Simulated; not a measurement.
C₂H₂BrClSi, SMILES Cl[SiH]1C=C1Br, vertical energies of changing the electron count

Program: the Python package of the program (0.2.0).

`c2h2brclsi.xyz`
```text
7

Cl   -1.87400   -1.23880    0.85000
Si   -0.59170    0.33610    0.74650
C     0.70870   -0.45200   -0.18800
C     0.17760    0.47630   -0.83940
Br    0.04740    1.26370   -2.42130
H     0.03830    0.71260    2.04340
H     1.55490   -1.16600   -0.23690
```

The cells in order, each with its output:

```python
import dft as az


def energy(molecule, charge=0, unpaired=0):
    calc = molecule.calculation().basis(gaussian="6-31G*").functional("hf")
    if charge:
        calc = calc.charge(charge)
    if unpaired:
        calc = calc.spin("collinear", total=unpaired)
    return calc.run().report["free_energy_ev"]
```

```python
mol = az.Crystal.molecule_from_extxyz("c2h2brclsi.xyz")
```

```python
# delta-SCF style differences, no relaxation
parent = energy(mol, 0, 0)
cation = energy(mol, 1, 1)
print(f"E(N)   = {parent:.5f} eV")
print(f"E(N-1) = {cation:.5f} eV  (1 unpaired)")
print(f"vertical ionisation energy {cation - parent:.3f} eV")
```

    E(N)   = -92445.92834 eV
    E(N-1) = -92437.27727 eV  (1 unpaired)
    vertical ionisation energy 8.651 eV

At this unrelaxed geometry removing an electron costs 8.65 eV.

Caveats:
- Total energies depend on the basis set; only differences at equal settings carry meaning.
- The geometry is a force-field or estimated start, not a minimum of this method, and the basis set is short of its limit. All parts are taken at fixed geometry, without zero-point energy. At an unrelaxed start these energies can be a whole eV from those at the minimum, and a small affinity can change sign.
- Hartree-Fock leaves correlation out, so bond, atomisation and ionisation energies come out well too low.
- Wall time of the script: 29 s on 1 thread of Intel(R) Xeon(R) Processor @ 2.30GHz (shared host), peak memory 0.52 GiB.
